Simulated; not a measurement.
# Pt: the cost of one run

Method: DFT PBE, scalar-relativistic, plane waves, PAW.

3 further runs of the same task are left out: 3 set aside as unsound or not needed.

## Step 1: Starting point

It takes space group Fm-3m (No. 225, cubic). Conventional cell: a = 3.970 Å, b = 3.970 Å, c = 3.970 Å, α = 90.00°, β = 90.00°, γ = 90.00°. Pt (site symmetry m-3m) has 12 Pt at 2.81 Å as nearest neighbours.

Coordinates:

```xyz
1
Lattice="0.0000 1.9851 1.9851 1.9851 0.0000 1.9851 1.9851 1.9851 0.0000" Properties=species:S:1:pos:R:3 pbc="T T T"
Pt    0.0000    0.0000    0.0000
```

It is the result of an earlier relaxation at this level (volume 15.64 Å³/atom; gap on the mesh: none (metal)).

## Step 2: The slab

Miller indices refer to the conventional cell of the relaxed bulk, Fm-3m (No. 225): a = 3.970 Å, b = 3.970 Å, c = 3.970 Å, α = 90.00°, β = 90.00°, γ = 90.00°.

A (111) slab, 6.9 Å thick as cut, with 17 Å of vacuum; its outer planes are Pt (top) and Pt (bottom).

The slab as cut. Its planes from the bottom up:

| plane | atoms per cell | height over the lowest (Å) |
| --- | --- | --- |
| 1 | Pt | 0.00 |
| 2 | Pt | 2.31 |
| 3 | Pt | 4.61 |
| 4 | Pt | 6.92 |

## Step 3: The clean surface, relaxed

input.yaml reads:

```yaml
crystal:
  lattice:
    - [2.823381085, 0.0, 0.0]
    - [-1.4116905425, 2.4451197442, 0.0]
    - [0.0, 0.0, 23.9158430076]
  atoms:
    - { symbol: Pt, position: [0.6666666667, 0.3333333333, 0.3554129368] }
    - { symbol: Pt, position: [0.3333333333, 0.6666666667, 0.4518043123] }
    - { symbol: Pt, position: [0.0, 0.0, 0.5481956877] }
    - { symbol: Pt, position: [0.6666666667, 0.3333333333, 0.6445870632] }
basis:
  ecutwfc: 420
kpoints:
  mp_grid: { grid: [12, 12, 1] }
hamiltonian:
  xc: rpbe
scf:
  occupations: { method: gaussian, width: 0.1 }
output:
  forces: true
  eigenvalues: true
  write_density: true
  write_potential: true
  elf: true
  volumetric_format: npy
relax:
  adjacent_minimum: "off"
  f_tol: 0.03
  max_steps: 70
  constraints: [{ sites: [0, 1] }]
efield:
  axis: 3
  dipole_correction: true
```

On the command line:

```
$ dft run input.yaml --threads 1 --pin off --max-ram 2560MiB --backend cpu --events-out ev --progress --plain --runs-dir out
```

Q: Estimate wall time and peak memory on 1 thread of Arm Neoverse V1, shared host.

About 52 s, with a peak of 0.41 GiB.
